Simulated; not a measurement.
# NdGe2Pd2: a single point and what it writes

One self-consistent run on NdGe2Pd2 (a known structure type filled with other elements, at an estimated volume), nothing relaxed, to see its forces and stress, its levels, and how its atoms share the electrons.

All numbers below are computed with an electronic-structure code (DFT, r2SCAN, with U_eff = 3.46 eV on Nd f, U_eff = 2.88 eV on Pd d, no spin polarisation, plane waves, PAW).

1 further run of the same task is left out (set aside as unsound or not needed).

### 1 The cell

Symmetry: I4/mmm, No. 139, tetragonal system. Conventional cell: a = 4.196 Å, b = 4.196 Å, c = 10.471 Å, α = 90.00°, β = 90.00°, γ = 90.00°. Nd (site symmetry 4/mmm) is surrounded by 8 Ge at 3.24 Å and 8 Pd at 3.35 Å. Pd (site symmetry -4m2) has 4 Ge at 2.48 Å as nearest neighbours. Ge (site symmetry 4mm) is surrounded by 4 Pd at 2.48 Å and 1 Ge at 2.61 Å.

Its coordinates follow in the input file.

It is a restart: the density comes from an earlier run on this cell. A search with spin found a lower state; this run holds spin off, which is a constraint.

### 2 The calculation

Input file input.yaml:

```yaml
crystal:
  lattice:
    - [0.0, 4.19609536, 0.0]
    - [4.19609536, 0.0, 0.0]
    - [2.09804818, 2.09804818, -5.2352679]
  atoms:
    - { symbol: Nd, position: [0.0, 0.0, 0.0] }
    - { symbol: Pd, position: [0.75, 0.25, 0.5] }
    - { symbol: Pd, position: [0.25, 0.75, 0.5] }
    - { symbol: Ge, position: [0.3755, 0.3755, 0.249] }
    - { symbol: Ge, position: [0.6245, 0.6245, 0.751] }
  symmetry: { detect: false, time_reversal: true }
kpoints:
  mp_grid: { grid: [5, 5, 4], shift: [0.0, 0.0, 0.0] }
magnetization:
  spin_polarized: false
scf:
  occupations: { method: fermi_dirac }
  lower_state_search: "off"
  max_iter: 200
hamiltonian:
  pseudopotentials: { kind: paw }
  xc: r2scan
  hubbard:
    projectors: all-electron-ortho-atomic
    sites:
      - { species: Nd, l: f, u_eff: 3.46 }
      - { species: Pd, l: d, u_eff: 2.88 }
basis:
  ecutwfc: 500
  fft_grid_basis: typed
output:
  forces: true
  stress: true
  eigenvalues: true
  bader: true
  populations: true
  elf: true
  write_potential: true
  volumetric_format: npy
  dos:
    e_range: [-12, 8]
    de: 0.05
    projected: { site_lists: { Ge: [Ge], Nd: [Nd], Pd: [Pd] } }
checkpoint:
  read: saved_state
```

What does the calculation give? Wanted: above the lowest state of the earlier search; largest force; pressure; character; Bader charges.

The runs gave:

| quantity | value |
| --- | --- |
| above the lowest state of the earlier search | about 790 meV/atom |
| largest force | 0.870 eV/Å on Ge |
| pressure | 5.6 GPa |
| character | metal |
| density of states, mean within 0.25 eV of the Fermi level | 5 per eV per cell |
| Bader charges | Nd +1.53, Pd -0.64, Ge -0.12 e |

In words: With spin held off this is not the lowest state, so what follows is not the ground state's. Bands cross the Fermi level: a metal; within 0.25 eV of the Fermi level the density of states averages 5 per eV per cell, mostly Nd f (40 %), Ge p (23 %) and Nd d (18 %). Nd loses most charge (+1.53 e on average) and Pd gains most (-0.64 e). At 5.6 GPa the cell is compressed and would expand, and unequal principal stresses would change its shape. The atoms are not at rest: the largest force, 0.87 eV/Å, acts on Ge.

Keep in mind: open f shell without moments; the k mesh is coarse for a cell without a gap.

The run behind this (5 atoms in its input) took 7.6 min of wall time on one thread (processor not recorded). The program was a development build.
